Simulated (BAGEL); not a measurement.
# C4H14N2Si (SMILES CN(C)[SiH2]N(C)C), step by step

Wanted: the energy (HF/def2-SV(P)), then the energy (NEVPT2(2,2)/def2-SV(P)) of C4H14N2Si. 

Program for the calculation: BAGEL 1.2.2.

## (1) The system as given

C4H14N2Si: 21 atoms, total charge 0, spin state singlet. SMILES: `CN(C)[SiH2]N(C)C`. The coordinates come from a PBE0-D4/def2-TZVP relaxation. This is one conformer, not always the lowest.

Some bond lengths: C1–N2 1.439 Å, N2–C3 1.441 Å, N2–Si4 1.714 Å, Si4–N5 1.714 Å, N5–C6 1.439 Å, N5–C7 1.441 Å, C1–H8 1.100 Å, C1–H9 1.092 Å, C1–H10 1.099 Å, C3–H11 1.092 Å, C3–H12 1.098 Å, C3–H13 1.100 Å, Si4–H14 1.494 Å, Si4–H15 1.494 Å, C6–H16 1.099 Å, C6–H17 1.100 Å. Some angles: C1–N2–C3 113.9°, C1–N2–Si4 123.6°, C3–N2–Si4 121.3°, N2–Si4–N5 109.5°, Si4–N5–C6 123.6°, Si4–N5–C7 121.3°, C6–N5–C7 113.9°, N2–C1–H8 112.3°, N2–C1–H9 110.4°, N2–C1–H10 110.9°.

## (2) The energy at HF/def2-SV(P) (density fitting with svp-jkfit) (run 1)

Contents of input.json:

```json
{ "bagel": [

{
  "title": "molecule",
  "basis": "def2-sv_p_.json",
  "df_basis": "svp-jkfit",
  "angstrom": "true",
  "geometry": [
    { "atom": "C", "xyz": [       1.061960,      -1.916748,      -1.628171 ] },
    { "atom": "N", "xyz": [       0.400570,      -0.742518,      -1.123131 ] },
    { "atom": "C", "xyz": [       0.601640,       0.434282,      -1.930081 ] },
    { "atom": "Si", "xyz": [      -0.781910,      -0.779028,       0.116649 ] },
    { "atom": "N", "xyz": [      -0.570940,       0.572762,       1.148549 ] },
    { "atom": "C", "xyz": [      -1.662270,       1.318742,       1.717619 ] },
    { "atom": "C", "xyz": [       0.710850,       0.873282,       1.734339 ] },
    { "atom": "H", "xyz": [       0.700660,      -2.201838,      -2.627061 ] },
    { "atom": "H", "xyz": [       0.897470,      -2.763068,      -0.958691 ] },
    { "atom": "H", "xyz": [       2.145370,      -1.753058,      -1.707181 ] },
    { "atom": "H", "xyz": [       0.107140,       1.294452,      -1.473911 ] },
    { "atom": "H", "xyz": [       1.670160,       0.672352,      -2.018741 ] },
    { "atom": "H", "xyz": [       0.205720,       0.311872,      -2.948801 ] },
    { "atom": "H", "xyz": [      -0.587450,      -2.122428,       0.740329 ] },
    { "atom": "H", "xyz": [      -2.204240,      -0.658918,      -0.323871 ] },
    { "atom": "H", "xyz": [      -1.496600,       2.399412,       1.610229 ] },
    { "atom": "H", "xyz": [      -1.793680,       1.113082,       2.790009 ] },
    { "atom": "H", "xyz": [      -2.597140,       1.069762,       1.212119 ] },
    { "atom": "H", "xyz": [       1.497590,       0.304172,       1.234679 ] },
    { "atom": "H", "xyz": [       0.743470,       0.633920,       2.807280 ] },
    { "atom": "H", "xyz": [       0.951650,       1.939542,       1.627599 ] }
  ]
},

{ "title": "hf" },

{ "title": "print", "file": "orbitals.molden", "orbitals": "true" }

]}
```

The basis set def2-SV(P) is read from a file made from the Basis Set Exchange's data (not shown).

Run with:

```console
BAGEL_NUM_THREADS=1 BAGEL input.json > input.out
```

The program printed:

```text
* using 1 threads per process

  ===============================================================
  ===============================================================

  *** Geometry ***

  { "atom" : "C", "xyz" : [      2.006814,     -3.622129,     -3.076797 ] },
  { "atom" : "N", "xyz" : [      0.756968,     -1.403156,     -2.122410 ] },
  { "atom" : "C", "xyz" : [      1.136935,      0.820674,     -3.647324 ] },
  { "atom" : "Si", "xyz" : [     -1.477596,     -1.472150,      0.220435 ] },
  { "atom" : "N", "xyz" : [     -1.078920,      1.082363,      2.170443 ] },
  { "atom" : "C", "xyz" : [     -3.141235,      2.492061,      3.245829 ] },
  { "atom" : "C", "xyz" : [      1.343312,      1.650264,      3.277426 ] },
  { "atom" : "H", "xyz" : [      1.324056,     -4.160871,     -4.964426 ] },
  { "atom" : "H", "xyz" : [      1.695973,     -5.221442,     -1.811663 ] },
  { "atom" : "H", "xyz" : [      4.054162,     -3.312800,     -3.226105 ] },
  { "atom" : "H", "xyz" : [      0.202465,      2.446160,     -2.785288 ] },
  { "atom" : "H", "xyz" : [      3.156145,      1.270561,     -3.814868 ] },
  { "atom" : "H", "xyz" : [      0.388754,      0.589353,     -5.572426 ] },
  { "atom" : "H", "xyz" : [     -1.110120,     -4.010808,      1.399019 ] },
  { "atom" : "H", "xyz" : [     -4.165410,     -1.245175,     -0.612027 ] },
  { "atom" : "H", "xyz" : [     -2.828164,      4.534232,      3.042892 ] },
  { "atom" : "H", "xyz" : [     -3.389564,      2.103420,      5.272353 ] },
  { "atom" : "H", "xyz" : [     -4.907883,      2.021557,      2.290573 ] },
  { "atom" : "H", "xyz" : [      2.830035,      0.574802,      2.333205 ] },
  { "atom" : "H", "xyz" : [      1.404955,      1.197935,      5.304990 ] },
  { "atom" : "H", "xyz" : [      1.798358,      3.665203,      3.075716 ] },

  Number of auxiliary basis functions:      834

  Since a DF basis is specified, we compute 2- and 3-index integrals:
    o Being stored without compression. Storage requirement is 0.113 GB

  Number of basis functions:      130
  Number of electrons      :       66

    * METHOD: MOLECULE                             0.59

  *** RHF ***

  === Nuclear Repulsion ===
   414.5808989628

      * DIIS with orbital gradients will be used.

  === RHF iteration (def2-sv_p_.json) ===
      0       -556.87649981          0.01242824           0.20
      1       -557.09406112          0.00668278           0.20
      2       -557.14772670          0.00135682           0.20
      3       -557.15090789          0.00031704           0.20
      4       -557.15105136          0.00005510           0.20
      5       -557.15105722          0.00000970           0.20
      6       -557.15105746          0.00000268           0.20
      7       -557.15105749          0.00000076           0.20
      8       -557.15105749          0.00000015           0.20
      9       -557.15105749          0.00000004           0.20
     10       -557.15105749          0.00000002           0.20
     11       -557.15105749          0.00000000           0.20
    * SCF iteration converged.

    * Permanent dipole moment:
           (   -0.230043,    -0.229177,     0.034323) a.u.

    * METHOD: HF                                   2.78

    * METHOD: PRINT                                0.02

  ===============================================================
```

It took 3.6 s on 1 thread of AMD EPYC 9R45 (Zen 5), shared host; peak memory 0.38 GiB.

## (3) The energy at NEVPT2(2,2)/def2-SV(P) (density fitting with svp-jkfit) (run 2)

Contents of job.json:

```json
{ "bagel": [

{
  "title": "molecule",
  "basis": "def2-sv_p_.json",
  "df_basis": "svp-jkfit",
  "angstrom": true,
  "geometry": [
    { "atom": "C", "xyz": [    1.061960,   -1.916748,   -1.628171 ] },
    { "atom": "N", "xyz": [    0.400570,   -0.742518,   -1.123131 ] },
    { "atom": "C", "xyz": [    0.601640,    0.434282,   -1.930081 ] },
    { "atom": "Si", "xyz": [   -0.781910,   -0.779028,    0.116649 ] },
    { "atom": "N", "xyz": [   -0.570940,    0.572762,    1.148549 ] },
    { "atom": "C", "xyz": [   -1.662270,    1.318742,    1.717619 ] },
    { "atom": "C", "xyz": [    0.710850,    0.873282,    1.734339 ] },
    { "atom": "H", "xyz": [    0.700660,   -2.201838,   -2.627061 ] },
    { "atom": "H", "xyz": [    0.897470,   -2.763068,   -0.958691 ] },
    { "atom": "H", "xyz": [    2.145370,   -1.753058,   -1.707181 ] },
    { "atom": "H", "xyz": [    0.107140,    1.294452,   -1.473911 ] },
    { "atom": "H", "xyz": [    1.670160,    0.672352,   -2.018741 ] },
    { "atom": "H", "xyz": [    0.205720,    0.311872,   -2.948801 ] },
    { "atom": "H", "xyz": [   -0.587450,   -2.122428,    0.740329 ] },
    { "atom": "H", "xyz": [   -2.204240,   -0.658918,   -0.323871 ] },
    { "atom": "H", "xyz": [   -1.496600,    2.399412,    1.610229 ] },
    { "atom": "H", "xyz": [   -1.793680,    1.113082,    2.790009 ] },
    { "atom": "H", "xyz": [   -2.597140,    1.069762,    1.212119 ] },
    { "atom": "H", "xyz": [    1.497590,    0.304172,    1.234679 ] },
    { "atom": "H", "xyz": [    0.743470,    0.633920,    2.807280 ] },
    { "atom": "H", "xyz": [    0.951650,    1.939542,    1.627599 ] }
  ]
},
{
  "title": "hf"
},
{
  "title": "nevpt2",
  "nstate": 1,
  "nact": 2,
  "nclosed": 32,
  "active": [20, 47],
  "maxiter": 200,
  "natocc": true,
  "ncore": 11
},
{
  "title": "print",
  "file": "orbitals.molden",
  "orbitals": true
}

]}
```

The basis set def2-SV(P) is read from a file made from the Basis Set Exchange's data (not shown).

Run with:

```console
BAGEL_NUM_THREADS=1 BAGEL job.json > job.out
```

The program printed:

```text
* using 1 threads per process

  ===============================================================
  ===============================================================

  *** Geometry ***

  { "atom" : "C", "xyz" : [      2.006814,     -3.622129,     -3.076797 ] },
  { "atom" : "N", "xyz" : [      0.756968,     -1.403156,     -2.122410 ] },
  { "atom" : "C", "xyz" : [      1.136935,      0.820674,     -3.647324 ] },
[... 17 lines of this table left out ...]
  { "atom" : "H", "xyz" : [      1.798358,      3.665203,      3.075716 ] },

  Number of auxiliary basis functions:      834

  Since a DF basis is specified, we compute 2- and 3-index integrals:
    o Being stored without compression. Storage requirement is 0.113 GB

  Number of basis functions:      130
  Number of electrons      :       66

    * METHOD: MOLECULE                             0.58

  *** RHF ***

[... 11 lines left out ...]
    * SCF iteration converged.
[... 1 line left out ...]
    * Permanent dipole moment:
[... 20 lines left out ...]
    * Using the second-order algorithm

      0  0      -557.15108316     4.39e-06      0.04

      1  0      -557.15127442     2.31e-05      0.62
[... 11 lines of this table left out ...]
      7  0      -557.15441849     1.90e-09      1.00

    * Second-order optimization converged. *

     guess   0:   closed 1.                   open ..

  === FCI iteration ===

      0  0      -557.15105213     4.30e-02      0.00
      1  0 *    -557.15441849     9.85e-11      0.00

     * ci vector, state   0, <S^2> = 0.0000
       2.    -0.9992339385

  === DF-NEVPT2 calculation ===

    * 3-index integral transformation done
    * assembly done

      NEVPT2 correlation energy:   -0.9077019766      0.56

          (+0)     -0.8303970044
          (+0)'    -0.0225824396
          (+1)     -0.0119415559
          (+1)'    -0.0000000000
          (+2)     -0.0019109923
          (-1)     -0.0360358238
          (-1)'     0.0000000000
          (-2)     -0.0048341605

      NEVPT2 total energy:       -558.0621204638

    * METHOD: NEVPT2                               7.69

    * METHOD: PRINT                                0.02

  ===============================================================
```

Wall time 11 s (1 thread of AMD EPYC 9R45 (Zen 5), shared host); peak memory 0.38 GiB.

## (4) What came out

| quantity | value |
| --- | --- |
| run 1, HF/def2-SV(P): total energy | -557.15106 Eh |
| run 1, HF/def2-SV(P): dipole moment | 0.83 D |
| run 1, HF/def2-SV(P): HOMO energy | -9.45 eV |
| run 1, HF/def2-SV(P): LUMO energy | 4.55 eV |
| run 1, HF/def2-SV(P): HOMO–LUMO gap | 14.01 eV |
| run 2, NEVPT2(2,2)/def2-SV(P): total energy | -558.06212 Eh |
